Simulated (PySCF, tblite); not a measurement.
# C6H15BN2O: geometry, infrared bands and NMR shifts

What infrared bands and NMR shifts should C6H15BN2O (`CCC/C(C)=C/OB(N)N`) show?

The runs use tblite 0.8.0 and PySCF 2.14.0, with density-fitted response routines of our own; the level of theory stands in each step. All values are computed, except where a source is named. Atoms are numbered from 0 throughout.

## (1) The starting structure

25 atoms, charge 0, multiplicity 1; geometry from: force field or distance geometry start.

Bonds of the start (Å): C0–C1 1.52, C1–C2 1.49, C2–C3 1.50, C3–C4 1.50, C3–C5 1.32, C5–O6 1.39, O6–B7 1.50, B7–N8 1.52, B7–N9 1.54, C0–H10 1.12, C0–H11 1.10, C0–H12 1.11, C1–H13 1.12, C1–H14 1.09, C2–H15 1.11, C2–H16 1.11, C4–H17 1.12, C4–H18 1.11, C4–H19 1.12, C5–H20 1.10, N8–H21 1.04, N8–H22 1.05, N9–H23 1.03, N9–H24 1.06.

## (2) Relaxing the molecule with GFN2-xTB

Job settings and geometry (Å):

```
{"job": {"kind": "relax", "xc": "GFN2-xTB", "basis": "xTB"}, "charge": 0, "multiplicity": 1}
C      3.870800     0.729600     0.168700
C      2.683000    -0.161200    -0.158900
C      1.452700     0.411500     0.456800
C      0.220200    -0.405400     0.178800
C      0.100300    -1.825100     0.645600
C     -0.757300     0.191900    -0.480600
O     -1.950900    -0.431300    -0.809200
B     -3.256800     0.275600    -0.606500
N     -3.295100     1.651800     0.038100
N     -4.466700    -0.623900    -0.310500
H      3.616100     1.377000     1.052500
H      4.107200     1.405500    -0.668800
H      4.714700     0.052200     0.402300
H      2.835400    -1.173400     0.295000
H      2.574600    -0.311900    -1.238000
H      1.330400     1.437300     0.049900
H      1.583800     0.490500     1.552800
H     -0.743600    -2.355700     0.144800
H      1.004900    -2.425600     0.421300
H     -0.022000    -1.893900     1.760700
H     -0.669600     1.241900    -0.808100
H     -2.778500     1.679100     0.941400
H     -2.946800     2.398600    -0.617500
H     -4.150100    -1.564200    -0.038500
H     -5.067600    -0.146800     0.415600
```

The run is started by

```
OMP_NUM_THREADS=1 python probes_run.py task.json out
```

This one command runs all jobs of the session in turn.

Standard output:

```text
step      E/eV     max force
  0    -861.03245    3.006
  1    -861.53262    2.121
  2    -861.89004    1.665
  3    -861.97361    0.872
  4    -862.03121    0.654
  5    -862.08128    0.489
  6    -862.12750    0.516
  7    -862.16464    0.541
  8    -862.20033    0.560
  9    -862.22723    0.489
 10    -862.24723    0.237
 11    -862.25925    0.288
 12    -862.26960    0.287
 13    -862.27974    0.338
 14    -862.29340    0.248
 15    -862.30151    0.156
 16    -862.30707    0.180
 17    -862.31243    0.188
 18    -862.31778    0.178
 19    -862.32308    0.192
 20    -862.32868    0.163
 21    -862.33548    0.208
 22    -862.34405    0.222
 23    -862.35372    0.199
 24    -862.36433    0.252
 25    -862.37694    0.292
 26    -862.39320    0.302
 27    -862.40862    0.702
 28    -862.43163    0.438
 29    -862.45986    0.435
 30    -862.50917    0.456
 31    -862.52620    0.902
 32    -862.58048    1.424
 33    -862.62201    0.987
 34    -862.63816    0.779
 35    -862.66914    0.605
 36    -862.69189    0.562
 37    -862.72127    0.434
 38    -862.73708    0.566
 39    -862.75373    0.296
 40    -862.76375    0.366
 41    -862.77342    0.284
 42    -862.78198    0.254
 43    -862.78922    0.186
 44    -862.79349    0.159
 45    -862.79698    0.113
 46    -862.79982    0.122
 47    -862.80212    0.119
 48    -862.80392    0.168
 49    -862.80602    0.091
 50    -862.80919    0.090
 51    -862.81162    0.095
 52    -862.81379    0.111
 53    -862.81569    0.116
 54    -862.81787    0.106
 55    -862.81982    0.086
 56    -862.82134    0.084
 57    -862.82252    0.084
 58    -862.82382    0.098
 59    -862.82535    0.105
 60    -862.82717    0.105
 61    -862.82883    0.104
 62    -862.83114    0.102
 63    -862.83402    0.100
 64    -862.83733    0.164
 65    -862.83962    0.139
 66    -862.84249    0.152
 67    -862.84468    0.142
 68    -862.84699    0.094
 69    -862.84800    0.084
 70    -862.84958    0.119
 71    -862.85125    0.093
 72    -862.85359    0.087
 73    -862.85564    0.107
 74    -862.85743    0.119
 75    -862.85925    0.107
 76    -862.86135    0.079
 77    -862.86342    0.079
 78    -862.86524    0.102
 79    -862.86691    0.129
 80    -862.86863    0.099
 81    -862.87042    0.089
 82    -862.87226    0.081
 83    -862.87370    0.082
 84    -862.87480    0.087
 85    -862.87563    0.097
 86    -862.87650    0.118
 87    -862.87728    0.068
 88    -862.87823    0.055
 89    -862.87875    0.060
 90    -862.87957    0.059
 91    -862.88050    0.053
 92    -862.88107    0.056
 93    -862.88159    0.044
 94    -862.88203    0.045
 95    -862.88249    0.053
 96    -862.88287    0.038
 97    -862.88316    0.033
 98    -862.88339    0.032
 99    -862.88361    0.039
100    -862.88381    0.030
101    -862.88398    0.025
102    -862.88415    0.031
103    -862.88437    0.037
104    -862.88465    0.044
105    -862.88500    0.044
106    -862.88539    0.046
107    -862.88582    0.046
108    -862.88627    0.045
109    -862.88668    0.044
110    -862.88706    0.049
111    -862.88747    0.047
112    -862.88797    0.041
113    -862.88841    0.047
114    -862.88874    0.051
115    -862.88898    0.038
116    -862.88923    0.035
117    -862.88953    0.037
118    -862.88978    0.030
119    -862.88996    0.031
120    -862.89012    0.028
121    -862.89031    0.035
122    -862.89055    0.035
123    -862.89080    0.034
124    -862.89105    0.039
125    -862.89132    0.037
126    -862.89159    0.037
127    -862.89179    0.031
128    -862.89191    0.029
129    -862.89199    0.026
130    -862.89207    0.023
131    -862.89216    0.020
132    -862.89223    0.017
133    -862.89229    0.020
134    -862.89237    0.021
135    -862.89249    0.029
136    -862.89264    0.030
137    -862.89277    0.023
138    -862.89287    0.021
139    -862.89295    0.020
140    -862.89304    0.019
141    -862.89315    0.020
142    -862.89327    0.019
143    -862.89336    0.025
144    -862.89346    0.028
145    -862.89359    0.027
146    -862.89373    0.023
147    -862.89386    0.020
148    -862.89396    0.021
149    -862.89406    0.021
150    -862.89417    0.023
151    -862.89434    0.026
152    -862.89458    0.027
153    -862.89486    0.035
154    -862.89518    0.038
155    -862.89549    0.033
156    -862.89573    0.029
157    -862.89593    0.033
158    -862.89616    0.029
159    -862.89661    0.032
160    -862.89693    0.033
161    -862.89736    0.036
162    -862.89764    0.039
163    -862.89786    0.032
164    -862.89809    0.033
165    -862.89830    0.029
166    -862.89856    0.031
167    -862.89878    0.026
168    -862.89899    0.030
169    -862.89906    0.040
170    -862.89924    0.050
171    -862.89933    0.032
172    -862.89945    0.021
173    -862.89955    0.029
174    -862.89964    0.030
175    -862.89973    0.025
176    -862.89984    0.022
177    -862.90000    0.025
178    -862.90010    0.031
179    -862.90022    0.029
180    -862.90030    0.022
181    -862.90037    0.021
182    -862.90043    0.016
183    -862.90047    0.010
184    -862.90050    0.012
185    -862.90052    0.010
186    -862.90054    0.010
```

The steps of the relaxation: (not every step is listed)

```tsv
step	energy from step 0 (eV)	largest force (eV/Å)
0	0.0000	3.0061
1	-0.5002	2.1208
2	-0.8576	1.6655
3	-0.9412	0.8722
4	-0.9988	0.6540
5	-1.0488	0.4889
6	-1.0951	0.5160
7	-1.1322	0.5409
8	-1.1679	0.5600
25	-1.3445	0.2924
42	-1.7495	0.2541
59	-1.7929	0.1047
76	-1.8289	0.0789
93	-1.8491	0.0439
110	-1.8546	0.0491
127	-1.8593	0.0314
144	-1.8610	0.0279
161	-1.8649	0.0364
178	-1.8676	0.0311
181	-1.8679	0.0209
182	-1.8680	0.0156
183	-1.8680	0.0105
184	-1.8680	0.0117
185	-1.8681	0.0103
186	-1.8681	0.0097
```

Close pairs (by a distance rule), those that changed most:

```tsv
bond	before (Å)	after (Å)	change (Å)
B7–N9	1.536	1.410	-0.126
O6–B7	1.499	1.379	-0.120
B7–N8	1.520	1.414	-0.106
N9–H24	1.056	1.002	-0.055
N8–H22	1.053	1.003	-0.050
C1–C2	1.490	1.534	+0.043
N8–H21	1.041	1.002	-0.039
C0–H10	1.125	1.088	-0.037
```

The next job starts from the end point, and lists it.

## (3) Vibrational analysis with GFN2-xTB

Job settings and geometry (Å):

```
{"job": {"kind": "ir", "xc": "GFN2-xTB", "basis": "xTB"}, "charge": 0, "multiplicity": 1}
C      3.907073     0.641513    -0.267548
C      2.621782    -0.175767    -0.294922
C      1.590430     0.361234     0.704997
C      0.278006    -0.365158     0.612030
C      0.221754    -1.759480     1.161436
C     -0.778862     0.210853     0.042827
O     -1.968020    -0.417906    -0.126452
B     -3.170859     0.233673    -0.301153
N     -3.342455     1.621268    -0.090965
N     -4.253717    -0.575347    -0.702242
H      4.357673     0.612321     0.722328
H      3.703094     1.680029    -0.519693
H      4.626461     0.249935    -0.983250
H      2.850692    -1.216431    -0.059563
H      2.189674    -0.146155    -1.297347
H      1.433580     1.424265     0.507458
H      1.994281     0.261161     1.716158
H     -0.796706    -2.133216     1.110221
H      0.866908    -2.426101     0.589764
H      0.558103    -1.774005     2.198092
H     -0.711027     1.224366    -0.343955
H     -4.228722     2.078978    -0.185290
H     -2.626937     2.213638     0.286402
H     -4.142282    -1.556998    -0.869419
H     -5.190858    -0.242525    -0.822086
```

Standard output:

```text
mode    cm-1     km/mol
  1      25.7      0.51
  2      36.0      0.42
  3      58.6      0.54
  4      68.2      0.62
  5     100.9      0.46
  6     116.1      0.05
  7     174.9      0.06
  8     225.6      3.94
  9     229.5      0.69
 10     240.4      1.62
 11     276.6      1.29
 12     326.9      9.35
 13     342.0    177.89
 14     357.9    227.69
 15     371.3      1.32
 16     408.6     24.28
 17     458.8     23.91
 18     463.4      6.53
 19     468.9      0.88
 20     518.9     65.16
 21     580.3      4.16
 22     781.9      6.97
 23     794.8      6.46
 24     837.5      2.79
 25     842.8      8.00
 26     860.6      8.59
 27     873.5      5.02
 28     895.8      2.42
 29     947.7      5.97
 30    1016.6     13.57
 31    1046.0      1.58
 32    1088.9      5.00
 33    1093.6      1.17
 34    1114.6      7.95
 35    1184.4     71.68
 36    1230.8      7.34
 37    1236.4      0.63
 38    1269.8    920.99
 39    1275.8    113.73
 40    1289.7     50.15
 41    1341.9      5.37
 42    1356.1     16.79
 43    1365.0    282.19
 44    1398.4      5.26
 45    1414.5      0.66
 46    1476.4      1.84
 47    1486.3      0.92
 48    1486.4      3.50
 49    1496.5      0.24
 50    1505.1      2.27
 51    1507.3      1.59
 52    1522.8    191.78
 53    1531.6    139.75
 54    1726.8     71.95
 55    2951.2     26.82
 56    2969.3     19.45
 57    2977.1     31.90
 58    2983.5     89.02
 59    2989.1     25.71
 60    2993.2     62.36
 61    3007.2     52.95
 62    3029.2     66.18
 63    3030.7     62.19
 64    3036.3     36.10
 65    3058.1     18.70
 66    3539.6      1.57
 67    3545.2      2.94
 68    3581.1      0.74
 69    3591.2      1.85
```

The strongest bands and the atoms that carry them (share of the mass-weighted mode):

```tsv
cm⁻¹	km/mol	atoms
342	177.9	H22 17 %, H24 15 %
358	227.7	H24 23 %, C5 13 %, H21 10 %
1270	921.0	B7 48 %, O6 19 %
1276	113.7	H13 27 %, H14 24 %, H16 17 %
1365	282.2	B7 63 %
1523	191.8	H24 38 %, H23 37 %, N9 17 %
1532	139.8	H22 40 %, H21 40 %, N8 15 %
2984	89.0	H20 79 %
```

## (4) Shielding tensors: PBE0/pcSseg-1

Settings changed since step 3:

```diff
@@ -1,2 +1,2 @@
-{"job": {"kind": "ir", "xc": "GFN2-xTB", "basis": "xTB"}, "charge": 0, "multiplicity": 1}
+{"job": {"kind": "nmr", "xc": "PBE0", "basis": "pcSseg-1"}, "charge": 0, "multiplicity": 1}
 C      3.907073     0.641513    -0.267548
```

Method: GIAO PBE0/pcSseg-1 NMR shielding, non-relativistic, gas phase.

Standard output:

```text
coarse grid: 20112 points
cycle   1  E = -446.5894626206  dE =  1.243e+00  |g| = 7.859e-01  |ddm| = 4.320e+00
cycle   2  E = -446.5279362295  dE =  6.153e-02  |g| = 9.889e-01  |ddm| = 1.370e+00
cycle   3  E = -446.7221031249  dE = -1.942e-01  |g| = 1.127e-01  |ddm| = 8.031e-01
cycle   4  E = -446.7240929425  dE = -1.990e-03  |g| = 4.416e-02  |ddm| = 1.047e-01
cycle   5  E = -446.7244310215  dE = -3.381e-04  |g| = 1.504e-02  |ddm| = 4.031e-02
cycle   6  E = -446.7244802542  dE = -4.923e-05  |g| = 4.599e-03  |ddm| = 1.669e-02
cycle   7  E = -446.7244850538  dE = -4.800e-06  |g| = 1.159e-03  |ddm| = 4.460e-03
final grid: 192232 points
cycle   8  E = -446.7870204354  dE = -5.597e-05  |g| = 1.328e-02  |ddm| = 3.899e-02
cycle   9  E = -446.7869934150  dE =  2.702e-05  |g| = 1.789e-02  |ddm| = 2.071e-02
cycle  10  E = -446.7870570184  dE = -6.360e-05  |g| = 2.399e-03  |ddm| = 1.242e-02
cycle  11  E = -446.7870582273  dE = -1.209e-06  |g| = 3.177e-04  |ddm| = 2.141e-03
cycle  12  E = -446.7870582419  dE = -1.456e-08  |g| = 1.965e-04  |ddm| = 4.223e-04
cycle  13  E = -446.7870582512  dE = -9.298e-09  |g| = 3.674e-05  |ddm| = 2.002e-04
cycle  14  E = -446.7870582515  dE = -2.999e-10  |g| = 1.068e-05  |ddm| = 3.989e-05
converged SCF energy = -446.7870582515

GIAO shielding tensors (ppm)
atom      isotropic    diamagn.    paramagn.     s11        s22        s33       span
  0 C      169.576     244.151     -74.575    158.333    162.922    187.474     29.142
  1 C      157.415     249.040     -91.625    139.220    162.724    170.302     31.082
  2 C      144.395     250.265    -105.870    126.584    139.577    167.026     40.442
  3 C       61.045     263.634    -202.590    -39.756     67.408    155.483    195.239
  4 C      171.708     247.905     -76.197    154.957    174.323    185.845     30.888
  5 C       46.429     257.440    -211.011    -46.379     88.445     97.221    143.600
  6 O      193.337     398.837    -205.500    126.244    145.942    307.825    181.580
  7 B       80.272     193.922    -113.650     59.322     84.074     97.419     38.097
  8 N      225.276     318.456     -93.180    199.131    220.015    256.681     57.551
  9 N      220.641     315.775     -95.134    192.000    204.634    265.289     73.289
 10 H       30.812      27.532       3.280     26.612     28.987     36.836     10.223
 11 H       30.796      28.925       1.871     26.456     29.367     36.564     10.108
 12 H       30.433      26.241       4.192     25.778     27.585     37.936     12.158
 13 H       29.922      32.562      -2.640     24.366     31.427     33.972      9.606
 14 H       30.672      33.590      -2.918     25.878     31.299     34.840      8.962
 15 H       29.949      35.672      -5.723     25.241     31.272     33.334      8.094
 16 H       29.862      33.943      -4.081     26.214     29.809     33.562      7.348
 17 H       28.865      32.161      -3.296     23.072     29.715     33.808     10.736
 18 H       30.072      31.506      -1.435     25.149     29.206     35.860     10.712
 19 H       30.552      30.674      -0.122     26.381     28.250     37.026     10.645
 20 H       25.198      38.304     -13.105     21.012     23.026     31.558     10.546
 21 H       30.194      29.549       0.645     23.573     27.302     39.706     16.134
 22 H       30.006      34.746      -4.740     22.550     28.667     38.801     16.251
 23 H       29.913      32.115      -2.202     23.166     27.583     38.990     15.824
 24 H       30.244      28.278       1.966     23.556     27.559     39.618     16.062
```

It took 63 s on 1 thread of Arm Neoverse V2, shared host; peak memory 1.1 GiB.

Shifts follow as δ = σ(reference) − σ, with reference shieldings (ppm) from runs at the same level and on the same kind of geometry: 1H TMS 31.72, 13C TMS 186.9, 15N NH3 267.7, 17O H2O 336.1, 11B BF3·OEt2 100.1. The references are single molecules in the gas phase, so shifts against H2O, NH3, PH3, H3PO4 or CFCl3 are not on the usual liquid scales and can be off by tens of ppm. Atoms listed in one row are averaged.

```tsv
atoms	environment	σ (ppm)	δ (ppm)	δ scaled to CDCl3
C5	alkene carbon bearing oxygen	46.4	140.5	135.2
C3	β carbon of an enol-ether or enamine type C=C	61.0	125.9	120.9
C2	allylic sp3 CH2	144.4	42.5	39.6
C1	sp3 CH2	157.4	29.5	26.9
C0	methyl carbon	169.6	17.3	15.0
C4	allylic methyl carbon	171.7	15.2	12.9
H20	hydrogen on an alkene carbon bearing oxygen	25.20	6.52	6.25
H17, H18, H19	hydrogen on an allylic methyl carbon	29.83	1.89	1.88
H15, H16	hydrogen on an allylic sp3 CH2	29.91	1.81	1.81
H21, H22, H23, H24	hydrogen on a nitrogen bonded to B	30.09	1.63	–
H13, H14	hydrogen on an sp3 CH2	30.30	1.42	1.44
H10, H11, H12	hydrogen on a methyl carbon	30.68	1.04	1.08
O6	oxygen bonded to C, B	193.3	142.7	–
B7	boron bonded to 2 N, O	80.3	19.8	–
N8, N9	nitrogen bonded to B, 2 H	223.0	44.8	–
```

The scaled column applies a straight-line fit of computed shieldings to shifts measured in CDCl3 (root-mean-square error 0.16 ppm for H, 1.9 ppm for C).

Charges from the same density, by scheme (e):

```tsv
atoms	Mulliken	IAO	Hirshfeld	ESP fit
C0	-0.26	-0.42	-0.12	-0.43
C1	-0.28	-0.24	-0.07	0.39
C2	-0.13	-0.25	-0.07	-0.30
C3	-0.47	-0.03	-0.02	0.03
C4	-0.14	-0.43	-0.12	-0.34
C5	0.27	0.02	0.01	-0.16
O6	-0.49	-0.39	-0.16	-0.28
B7	0.56	0.44	0.22	0.87
N8, N9	-0.50	-0.62	-0.28	-1.14
```

Mayer bond orders: C0–C1 1.07, C1–C2 1.00, C2–C3 1.07, C3–C4 1.07, C3–C5 1.84, C5–O6 0.95, O6–B7 1.03, B7–N8 1.17, B7–N9 1.20.

Orbitals, density, ELF and potential are computed afterwards from the orbital file.

Frontier orbitals at PBE0/pcSseg-1, with the share of their density that lies nearest to each atom:

```tsv
orbital	energy (eV)	lies on
HOMO	-5.97	C3 32 %; C5 24 %; O6 18 %
LUMO	1.02	C3, C5 about 21 % each; H20, H22 about 9 % each
```

ELF in a plane through or near 8 of the atoms.

Values, 10 rows by 14 columns:
```
0.00 0.00 0.00 0.00 0.00 0.00 0.00 0.00 0.00 0.00 0.00 0.00 0.00 0.00
0.00 0.00 0.00 0.00 0.00 0.00 0.00 0.00 0.00 0.00 0.00 0.00 0.00 0.00
0.00 0.00 0.00 0.09 0.15 0.01 0.02 0.00 0.00 0.66 0.27 0.67 0.00 0.00
0.00 0.00 0.02 0.18 0.39 0.85 0.91 0.57 0.04 0.95 0.83 0.94 0.00 0.00
0.00 0.00 0.55 0.99 0.13 0.68 0.64 0.47 0.40 0.33 0.79 0.01 0.00 0.00
0.00 0.00 0.27 0.91 0.06 0.61 0.92 0.90 0.46 0.55 0.41 0.25 0.02 0.00
0.00 0.00 0.00 0.00 0.07 0.01 0.62 0.59 0.05 0.24 0.24 0.46 0.00 0.00
0.00 0.00 0.00 0.00 0.00 0.06 0.70 0.96 0.95 0.00 0.00 0.00 0.00 0.00
0.00 0.00 0.00 0.00 0.00 0.02 0.11 0.26 0.39 0.00 0.00 0.00 0.00 0.00
0.00 0.00 0.00 0.00 0.00 0.00 0.00 0.00 0.00 0.00 0.00 0.00 0.00 0.00
```
The map spans 15.7 Å across and 10.1 Å up, centred on the molecule. Atoms in the plane (x, y in Å): C2 (-1.6, 0.2), C3 (-0.3, -0.5), C4 (-0.3, -2.0), N8 (3.4, 1.5), H10 (-4.4, 0.5), H15 (-1.4, 1.3), H17 (0.7, -2.3), H21 (4.3, 2.0).

On the surface of density 0.002 e/bohr³ the electrostatic potential runs from -1.18 V near O6 to 1.55 V near H21.

## (5) Summary of results

| quantity | value |
| --- | --- |
| strongest single infrared mode (GFN2-xTB) | 1270 cm⁻¹, 921 km/mol |
| zero-point energy (GFN2-xTB) | 133.6 kcal/mol |
| 13C shifts against TMS (PBE0/pcSseg-1) | 140.5, 125.9, 42.5, 29.5, 17.3, 15.2 ppm |
| 1H shifts against TMS (PBE0/pcSseg-1, means over atoms taken as alike) | 6.52, 1.89, 1.81, 1.63, 1.42, 1.04 ppm |
| 17O shifts against H2O (PBE0/pcSseg-1) | 142.7 ppm |
| 11B shifts against BF3·OEt2 (PBE0/pcSseg-1) | 19.8 ppm |
| 15N shifts against NH3 (PBE0/pcSseg-1, means over atoms taken as alike) | 44.8 ppm |
| surface potential, least and greatest | -1.18 V and 1.55 V |

**Reading.** Relaxing lowered the energy by 1.868 eV in 186 steps; the close pair that moved most is B7–N9, from 1.536 to 1.410 Å. No mode is imaginary among the 69: a minimum at this level. GFN2-xTB is a fitted tight-binding method: band positions and strengths are rough. Its intensities can rank the bands wrongly. At PBE0/pcSseg-1: Shielding is most anisotropic at C3 (span 195 ppm, paramagnetic term -203 ppm).
